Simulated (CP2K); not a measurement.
# AlSnNH6O (SMILES [NH2][SnH2][AlH][OH]): GFN2-xTB

What is the energy change on altering one bond length of AlSnNH6O at GFN2-xTB? 

The calculation is run with CP2K 2026.2.

3 further runs of the same task are left out: 1 that didn't finish, 2 set aside as unsound or not needed.

## Step 1: The system as given

The species is AlSnNH6O (10 atoms), meant as a singlet with charge 0. SMILES: `[NH2][SnH2][AlH][OH]`. Geometry: a GFN2-xTB relaxation, a rough one for these elements and not checked as a minimum. This is one conformer, not always the lowest.

Bond lengths: N1–Sn2 2.048 Å, Sn2–Al3 2.661 Å, Al3–O4 1.634 Å, N1–H5 1.011 Å, N1–H6 1.011 Å, Sn2–H7 1.696 Å, Sn2–H8 1.700 Å, Al3–H9 1.532 Å, O4–H10 0.949 Å. Some angles: N1–Sn2–Al3 118.0°, Sn2–Al3–O4 116.5°, N1–Sn2–H7 99.5°, N1–Sn2–H8 98.9°, Al3–Sn2–H7 117.5°, Al3–Sn2–H8 117.7°, Sn2–N1–H5 115.0°, Sn2–N1–H6 114.6°, Sn2–Al3–H9 117.7°, O4–Al3–H9 125.8°.

## Step 2: Energy and forces at GFN2-xTB

qs.inp reads:

```
&force_eval
  method QS
  &dft
    charge 0
    multiplicity 1
    &qs
      method XTB
      eps_default 1.0E-10
      &xtb
        gfn_type TBLITE
        &tblite
          method GFN2
        &end
        check_atomic_charges F
      &end
    &end
    # no periodic images
    &poisson
      periodic NONE
      poisson_solver ANALYTIC
    &end
    &scf
      scf_guess ATOMIC
      eps_scf 1.0E-06
      max_scf 150
      added_mos 8
      &diagonalization
        algorithm STANDARD
      &end
      &mixing
        method DIRECT_P_MIXING
        alpha 0.4
      &end
      &smear ON
        method FERMI_DIRAC
        electronic_temperature [K] 300
      &end
    &end
    &print
      &moments
        periodic F
        reference COM
        max_moment 1
      &end
      &mo ON
        energies T
        occupation_numbers T
        ndigits 6
        &each
          qs_scf 0
        &end
        add_last NUMERIC
      &end
      &hirshfeld OFF
      &end
    &end
  &end
  # structure
  &subsys
    # box in angstrom
    &cell
      abc [angstrom] 14.2 15.2 14.1
      periodic NONE
    &end
    &coord
      N     -0.445770     2.075790    -0.595840
      Sn     0.933300     0.582840    -0.342790
      Al     0.157880    -1.636480     0.904940
      O     -1.216580    -2.334930     0.362570
      H     -0.831300     2.450090     0.260380
      H     -1.233620     1.825860    -1.177830
      H      2.190260     1.478270     0.359880
      H      1.464630     0.440790    -1.951380
      H      0.982800    -2.100500     2.110130
      H     -2.001610    -2.781730     0.069940
    &end
    &topology
      &center_coordinates
      &end
    &end
  &end
  &print
    &forces ON
    &end
  &end
&end

&global
  project_name qs
  run_type ENERGY_FORCE
  print_level MEDIUM
&end
```

Command:

```
OMP_NUM_THREADS=1 cp2k.psmp -i qs.inp -o qs.out
```

Log:

```text
CP2K| version string:                                       CP2K version 2026.2
[...]
 GLOBAL| Method name                                                        CP2K
[...]
 GLOBAL| Run type                                                   ENERGY_FORCE
[...]
                             - Atoms:                                         10
[...]
                             - Spherical basis functions:                     32
[...]
 Number of electrons:                                                         24
[...]
  *** SCF run converged in    21 steps ***
[...]
  Fermi energy:                                                -0.28895327169116
[...]
 TB_DIPOLE| Moment [Debye]         -1.75057203      -2.41377875       0.36385220
 TB_DIPOLE| Derivative [a.u.]       0.00000000       0.00000000       0.00000000
[...]
 ENERGY| Total FORCE_EVAL ( QS ) energy [hartree]            -13.257353012681174
 FORCES| Atomic forces [hartree/bohr]
 FORCES|   Atom     x               y               z               |f|
 FORCES|      1  6.31190413E-05  3.25008976E-05 -8.94344420E-05   1.14187745E-04
 FORCES|      2 -3.38521328E-04 -4.42354098E-04  1.94660855E-04   5.90056511E-04
 FORCES|      3 -1.16991077E-04  4.40278482E-04  1.32804887E-04   4.74519959E-04
 FORCES|      4  4.16601209E-05 -2.88978785E-04 -8.32135800E-05   3.03593155E-04
 FORCES|      5  6.13008284E-05 -1.32492124E-05  5.65591347E-05   8.44527614E-05
 FORCES|      6  9.82581028E-05 -1.92374564E-05  3.45385665E-05   1.05913394E-04
 FORCES|      7  2.48937130E-05  4.93173692E-05 -7.73553464E-05   9.50565594E-05
 FORCES|      8  5.40373785E-05  1.69009998E-04 -1.11576678E-04   2.09603847E-04
 FORCES|      9  2.92400886E-05 -3.77539822E-05 -5.91192707E-05   7.59962770E-05
 FORCES|     10  8.30031314E-05  1.10466787E-04  2.13587371E-06   1.38191870E-04
 FORCES| Sum    -3.77708932E-17  2.40015256E-17  3.07176498E-18
 FORCES| Total atomic force                                       4.48569877E-17
[...]
```

Wall time 0.9 s (1 thread of Intel Xeon Platinum 8488C (Sapphire Rapids), shared host); peak memory 0.19 GiB.

## Step 3: The distorted shape at the same level

run.inp reads:

```
&GLOBAL
  PROJECT_NAME run
  RUN_TYPE ENERGY_FORCE
  PRINT_LEVEL MEDIUM
&END GLOBAL

&FORCE_EVAL
  METHOD QUICKSTEP
  &DFT
    CHARGE 0
    MULTIPLICITY 1
    &QS
      METHOD XTB
      EPS_DEFAULT 1.0E-10
      &XTB
        GFN_TYPE TBLITE
        &TBLITE
          METHOD GFN2
        &END TBLITE
        CHECK_ATOMIC_CHARGES F
      &END XTB
    &END QS
    &POISSON
      PERIODIC NONE
      POISSON_SOLVER ANALYTIC
    &END POISSON
    &SCF
      SCF_GUESS ATOMIC
      EPS_SCF 1.0E-06
      MAX_SCF 150
      ADDED_MOS 8
      &DIAGONALIZATION
        ALGORITHM STANDARD
      &END DIAGONALIZATION
      &MIXING
        METHOD DIRECT_P_MIXING
        ALPHA 0.4
      &END MIXING
      &SMEAR ON
        METHOD FERMI_DIRAC
        ELECTRONIC_TEMPERATURE [K] 300
      &END SMEAR
    &END SCF
    &PRINT
      &MOMENTS
        PERIODIC F
        REFERENCE COM
        MAX_MOMENT 1
      &END MOMENTS
      &MO ON
        ENERGIES T
        OCCUPATION_NUMBERS T
        NDIGITS 6
        &EACH
          QS_SCF 0
        &END EACH
        ADD_LAST NUMERIC
      &END MO
      &HIRSHFELD OFF
      &END HIRSHFELD
    &END PRINT
  &END DFT
  &SUBSYS
    &CELL
      ABC [angstrom] 14.5 16 14.5
      PERIODIC NONE
    &END CELL
    &COORD
      N     -0.174373     2.852551    -1.032545
      Sn     1.204697     1.359601    -0.779495
      Al     0.157880    -1.636480     0.904940
      O     -1.216580    -2.334930     0.362570
      H     -0.559903     3.226851    -0.176325
      H     -0.962223     2.602621    -1.614535
      H      2.461657     2.255031    -0.076825
      H      1.736027     1.217551    -2.388085
      H      0.982800    -2.100500     2.110130
      H     -2.001610    -2.781730     0.069940
    &END COORD
    &TOPOLOGY
      &CENTER_COORDINATES
      &END CENTER_COORDINATES
    &END TOPOLOGY
  &END SUBSYS
  &PRINT
    &FORCES ON
    &END FORCES
  &END PRINT
&END FORCE_EVAL
```

Command:

```
OMP_NUM_THREADS=1 cp2k.psmp -i run.inp > run.out 2>&1
```

Log:

```text
CP2K| version string:                                       CP2K version 2026.2
[...]
 GLOBAL| Method name                                                        CP2K
[...]
 GLOBAL| Run type                                                   ENERGY_FORCE
[...]
                             - Atoms:                                         10
[...]
                             - Spherical basis functions:                     32
[...]
 Number of electrons:                                                         24
[...]
  *** SCF run converged in    44 steps ***
[...]
  Fermi energy:                                                -0.31735893932152
[...]
 TB_DIPOLE| Moment [Debye]         -2.02466582      -3.54350085       1.16738694
 TB_DIPOLE| Derivative [a.u.]       0.00000000       0.00000000       0.00000000
[...]
 ENERGY| Total FORCE_EVAL ( QS ) energy [hartree]            -13.225158718386956
 FORCES| Atomic forces [hartree/bohr]
 FORCES|   Atom     x               y               z               |f|
 FORCES|      1 -2.52266681E-03  1.32055915E-03  2.35087877E-04   2.85709478E-03
 FORCES|      2 -1.00845789E-02 -2.79543140E-02  1.53180473E-02   3.34332914E-02
 FORCES|      3  5.35920025E-03  2.07694368E-02 -1.31098507E-02   2.51387892E-02
 FORCES|      4  3.02016061E-04 -1.03585606E-03  6.88930771E-04   1.28017072E-03
 FORCES|      5 -1.03921939E-05  1.25012893E-03 -6.35100281E-04   1.40224203E-03
 FORCES|      6 -1.64279518E-05  1.20367439E-03 -3.30320252E-04   1.24828418E-03
 FORCES|      7  4.59543507E-03  4.88427135E-03  2.26151736E-03   7.07732936E-03
 FORCES|      8  1.73606137E-03  5.99944684E-04 -6.06815292E-03   6.34005698E-03
 FORCES|      9  1.26288591E-03 -9.45768184E-04  1.89227730E-03   2.46375154E-03
 FORCES|     10 -6.21532850E-04 -9.20770509E-05 -2.52436386E-04   6.77130265E-04
 FORCES| Sum    -1.47451495E-17 -4.19857291E-17 -8.85793175E-17
 FORCES| Total atomic force                                       9.91287868E-17
[...]
```

Run time: 0.98 s. Hardware: 1 thread of Intel Xeon Platinum 8488C (Sapphire Rapids), shared host; peak memory 0.19 GiB.

## Step 4: Results

At GFN2-xTB:

```
                                                           quantity         value
                                          first shape: total energy  -13.25735 Eh
             first shape: dipole moment (from atomic charges alone)        3.00 D
                                           first shape: HOMO energy      -9.74 eV
                                           first shape: LUMO energy      -6.97 eV
                                         first shape: HOMO–LUMO gap       2.77 eV
                              first shape: largest force on an atom    0.030 eV/Å
                                      distorted shape: total energy  -13.22516 Eh
         distorted shape: dipole moment (from atomic charges alone)        4.24 D
                                       distorted shape: HOMO energy      -9.33 eV
                                       distorted shape: LUMO energy      -7.94 eV
                                     distorted shape: HOMO–LUMO gap       1.40 eV
                          distorted shape: largest force on an atom    1.719 eV/Å
energy change with the Sn2–Al3 bond stretched from 2.661 to 3.593 Å      0.876 eV
```

With the Sn2–Al3 bond stretched from 2.661 to 3.593 Å the energy rises by 0.88 eV (20.2 kcal/mol). The dipole (first shape) comes from point charges on the atoms alone, without atomic dipoles, so it is partial. The dipole (distorted shape) comes from point charges on the atoms alone, without atomic dipoles, so it is partial.
